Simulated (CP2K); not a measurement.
# HF/STO-3G run of AlClF2 (SMILES [F][Al]([F])[Cl])

Aim: the energy change on altering one bond length of AlClF2 at HF/STO-3G, from 2 runs. 

The results are computed with CP2K 2026.2.

5 further runs of the same task are left out: 2 that didn't finish, 3 set aside as unsound or not needed.

### Step 1. The structure to begin with

AlClF2 has 4 atoms, charge 0, and is taken as a singlet. SMILES: `[F][Al]([F])[Cl]`. The shape is that of a PBE0-D4/def2-TZVP optimisation.

Bond lengths: F1–Al2 1.631 Å, Al2–F3 1.631 Å, Al2–Cl4 2.061 Å. Angles: F1–Al2–F3 119.0°, F1–Al2–Cl4 120.5°, F3–Al2–Cl4 120.5°.

### Step 2. The energy at HF/STO-3G

Input file qs.inp:

```
&GLOBAL
 PROJECT qs
 RUN_TYPE ENERGY
 PRINT_LEVEL MEDIUM
&END GLOBAL

&FORCE_EVAL
 METHOD QUICKSTEP
 &DFT
  BASIS_SET_FILE_NAME ./sto_3g.basis
  POTENTIAL_FILE_NAME POTENTIAL
  &QS
   METHOD GAPW
   EPS_DEFAULT 1.0E-10
  &END QS
  &MGRID
   CUTOFF 280
   REL_CUTOFF 50
   NGRIDS 4
  &END MGRID
  &POISSON
   PERIODIC NONE
   POISSON_SOLVER MULTIPOLE
  &END POISSON
  &SCF
   SCF_GUESS ATOMIC
   EPS_SCF 1.0E-07
   MAX_SCF 150
   ADDED_MOS 10
   &DIAGONALIZATION
    ALGORITHM STANDARD
   &END DIAGONALIZATION
   &MIXING
    METHOD DIRECT_P_MIXING
    ALPHA 0.4
   &END MIXING
  &END SCF
  ! exchange and correlation
  &XC
   &XC_FUNCTIONAL NONE
   &END XC_FUNCTIONAL
   ! exact exchange
   &HF
    FRACTION 1
    &SCREENING
     EPS_SCHWARZ 1.0E-10
    &END SCREENING
    &MEMORY
     MAX_MEMORY 1050
    &END MEMORY
   &END HF
  &END XC
  &PRINT
   &MOMENTS
    PERIODIC F
    REFERENCE COM
    MAX_MOMENT 1
   &END MOMENTS
   &MO ON
    ENERGIES T
    OCCUPATION_NUMBERS T
    NDIGITS 6
    &EACH
     QS_SCF 0
    &END EACH
    ADD_LAST NUMERIC
   &END MO
   &LOWDIN ON
   &END LOWDIN
   &HIRSHFELD OFF
   &END HIRSHFELD
  &END PRINT
 &END DFT
 ! atoms, cell and kinds
 &SUBSYS
  ! box in angstrom
  &CELL
   ABC 9.3 9.6 9.2
   PERIODIC NONE
  &END CELL
  &COORD
   F      5.818590     5.857265     5.694100
   Al     4.890670     5.084755     4.598030
   F      5.094880     3.481685     4.379800
   Cl     3.481410     6.118315     3.505900
  &END COORD
  &KIND F
   BASIS_SET STO-3G
   POTENTIAL ALL
   LEBEDEV_GRID 194
   RADIAL_GRID 100
  &END KIND
  &KIND Al
   BASIS_SET STO-3G
   POTENTIAL ALL
   LEBEDEV_GRID 194
   RADIAL_GRID 100
  &END KIND
  &KIND Cl
   BASIS_SET STO-3G
   POTENTIAL ALL
   LEBEDEV_GRID 194
   RADIAL_GRID 100
  &END KIND
 &END SUBSYS
&END FORCE_EVAL
```

Command:

```console
$ OMP_NUM_THREADS=1 cp2k.psmp qs.inp > qs.out
```

Standard output, cut to the lines that bear on the results:

```text
CP2K| version string:                                       CP2K version 2026.2
[...]
 GLOBAL| Method name                                                        CP2K
[...]
 GLOBAL| Run type                                                         ENERGY
[...]
 *** WARNING in qs_environment.F:2210 :: More added MOs requested than     ***
 *** available. The full set of unoccupied MOs will be used. Use           ***
 *** 'ADDED_MOS -1' to always use all available MOs and to get rid of this ***
[...]
 DFT| Spin restricted Kohn-Sham (RKS) calculation                            RKS
 DFT| Multiplicity                                                             1
[...]
 DFT| Charge                                                                   0
[...]
 QS| Method:                                                                GAPW
[...]
 QS| Density cutoff [a.u.]:                                                140.0
[...]
 QS| Relative density cutoff [a.u.]:                                        25.0
[...]
                             - Atoms:                                          4
[...]
                             - Spherical basis functions:                     28
[...]
 Number of electrons:                                                         48
[...]
     1 P_Mix/Diag. 0.40E+00    0.9     1.77551632      -889.1938526315 -8.89E+02
[...]
    16 DIIS/Diag.  0.64E-07    0.2     0.00000006      -889.8498190836 -3.41E-13
  *** SCF run converged in    16 steps ***
[...]
  Overlap energy of the core charge distribution:               0.00000006421473
  Self energy of the core charge distribution:               -513.91147201027320
  Core Hamiltonian energy:                                   -394.95072542195624
  Hartree energy:                                              71.13119096024388
  Exchange-correlation energy:                                  0.00000000000000
  Hartree-Fock Exchange energy:                               -66.67789529016362
[...]
                     Mulliken Population Analysis
 #  Atom  Element  Kind  Atomic population                           Net charge
       1     F        1          9.356230                             -0.356230
       2     Al       2         11.794151                              1.205849
       3     F        1          9.356027                             -0.356027
       4     Cl       3         17.493592                             -0.493592
 # Total charge                             48.000000                 -0.000000
[...]
  Dipole moment [Debye]
    X=  0.1321906E+01 Y= -0.9687518E+00 Z=  0.1022044E+01  Total=      1.9314477
 ENERGY| Total FORCE_EVAL ( QS ) energy [hartree]           -889.849819083569628
[...]
```

Wall time 4.8 s (1 thread of Arm Neoverse V1, shared host); peak memory 0.44 GiB.

### Step 3. The distorted shape at the same level

Input file molecule.xyz:

```xyz
4

F      1.136386     0.837635     1.314049
Al     0.069280    -0.050750     0.053570
F      0.273490    -1.653820    -0.164660
Cl    -1.339980     0.982810    -1.038560
```

Input file mol.inp:

```
&GLOBAL
  PROJECT_NAME mol
  RUN_TYPE ENERGY
  PRINT_LEVEL MEDIUM
&END GLOBAL

&FORCE_EVAL
  METHOD QS
  &DFT
    BASIS_SET_FILE_NAME ./sto_3g.basis
    POTENTIAL_FILE_NAME POTENTIAL
    CHARGE 0
    MULTIPLICITY 1
    &QS
      METHOD GAPW
      EPS_DEFAULT 1.0E-10
    &END QS
    &MGRID
      CUTOFF 280
      REL_CUTOFF 50
      NGRIDS 4
    &END MGRID
    &POISSON
      PERIODIC NONE
      POISSON_SOLVER MULTIPOLE
    &END POISSON
    &SCF
      SCF_GUESS ATOMIC
      EPS_SCF 1.0E-07
      MAX_SCF 80
      ADDED_MOS 10
      &DIAGONALIZATION
        ALGORITHM STANDARD
      &END DIAGONALIZATION
      &MIXING
        METHOD DIRECT_P_MIXING
        ALPHA 0.4
      &END MIXING
    &END SCF
    &XC
      &XC_FUNCTIONAL NONE
      &END XC_FUNCTIONAL
      &HF
        FRACTION 1
        &SCREENING
          EPS_SCHWARZ 1.0E-10
          SCREEN_ON_INITIAL_P F
        &END SCREENING
        &INTERACTION_POTENTIAL
          POTENTIAL_TYPE COULOMB
        &END INTERACTION_POTENTIAL
        &MEMORY
          MAX_MEMORY 1050
        &END MEMORY
      &END HF
    &END XC
    &PRINT
      &MOMENTS
        PERIODIC F
        REFERENCE COM
        MAX_MOMENT 1
      &END MOMENTS
      &MO ON
        ENERGIES T
        OCCUPATION_NUMBERS T
        NDIGITS 6
        &EACH
          QS_SCF 0
        &END EACH
        ADD_LAST NUMERIC
      &END MO
      &LOWDIN ON
      &END LOWDIN
      &HIRSHFELD OFF
      &END HIRSHFELD
    &END PRINT
  &END DFT
  &SUBSYS
    &CELL
      ABC [angstrom] 9.5 9.6 9.4
      PERIODIC NONE
    &END CELL
    &TOPOLOGY
      COORD_FILE_NAME molecule.xyz
      COORD_FILE_FORMAT XYZ
      &CENTER_COORDINATES
      &END CENTER_COORDINATES
    &END TOPOLOGY
    &KIND F
      BASIS_SET STO-3G
      POTENTIAL ALL
      LEBEDEV_GRID 194
      RADIAL_GRID 100
    &END KIND
    &KIND Al
      BASIS_SET STO-3G
      POTENTIAL ALL
      LEBEDEV_GRID 194
      RADIAL_GRID 100
    &END KIND
    &KIND Cl
      BASIS_SET STO-3G
      POTENTIAL ALL
      LEBEDEV_GRID 194
      RADIAL_GRID 100
    &END KIND
  &END SUBSYS
&END FORCE_EVAL
```

Command:

```console
$ OMP_NUM_THREADS=1 cp2k.psmp -i mol.inp -o mol.out
```

Standard output, cut to the lines that bear on the results:

```text
CP2K| version string:                                       CP2K version 2026.2
[...]
 GLOBAL| Method name                                                        CP2K
[...]
 GLOBAL| Run type                                                         ENERGY
[...]
 DFT| Spin restricted Kohn-Sham (RKS) calculation                            RKS
 DFT| Multiplicity                                                             1
[...]
 DFT| Charge                                                                   0
[...]
 QS| Method:                                                                GAPW
[...]
 QS| Density cutoff [a.u.]:                                                140.0
[...]
 QS| Relative density cutoff [a.u.]:                                        25.0
[...]
                             - Atoms:                                          4
[...]
                             - Spherical basis functions:                     28
[...]
 Number of electrons:                                                         48
[...]
     1 P_Mix/Diag. 0.40E+00    0.9     1.75283605      -889.0152734310 -8.89E+02
[...]
    17 DIIS/Diag.  0.54E-07    0.2     0.00000004      -889.8082720830  0.00E+00
  *** SCF run converged in    17 steps ***
[...]
  Overlap energy of the core charge distribution:               0.00000003664660
  Self energy of the core charge distribution:               -513.91147201027320
  Core Hamiltonian energy:                                   -395.08489243776171
  Hartree energy:                                              71.26416872616699
  Exchange-correlation energy:                                  0.00000000000000
  Hartree-Fock Exchange energy:                               -66.60434028592049
[...]
                     Mulliken Population Analysis
 #  Atom  Element  Kind  Atomic population                           Net charge
       1     F        1          9.316783                             -0.316783
       2     Al       2         11.854160                              1.145840
       3     F        1          9.347518                             -0.347518
       4     Cl       3         17.481538                             -0.481538
 # Total charge                             48.000000                  0.000000
[...]
  Dipole moment [Debye]
    X=  0.1038409E+01 Y= -0.1181826E+01 Z=  0.6931010E+00  Total=      1.7191261
 ENERGY| Total FORCE_EVAL ( QS ) energy [hartree]           -889.808272083002748
[...]
```

Run time: 5.1 s. Hardware: 1 thread of Arm Neoverse V1, shared host; peak memory 0.44 GiB.

### Step 4. Summary of results

Level: HF/STO-3G.

```
                                                          quantity          value
                                         first shape: total energy  -889.84982 Eh
                                        first shape: dipole moment         1.93 D
                                          first shape: HOMO energy      -10.29 eV
                                          first shape: LUMO energy        8.64 eV
                                        first shape: HOMO–LUMO gap       18.92 eV
                                     distorted shape: total energy  -889.80827 Eh
                                    distorted shape: dipole moment         1.72 D
                                      distorted shape: HOMO energy       -9.93 eV
                                      distorted shape: LUMO energy        7.74 eV
                                    distorted shape: HOMO–LUMO gap       17.67 eV
energy change with the F1–Al2 bond stretched from 1.631 to 1.875 Å       1.131 eV
```

In words: With the F1–Al2 bond stretched from 1.631 to 1.875 Å the energy rises by 1.13 eV (26 kcal/mol). The first shape isn't relaxed at this level, so the change isn't measured from a minimum. The minimal basis adds a large error of its own.
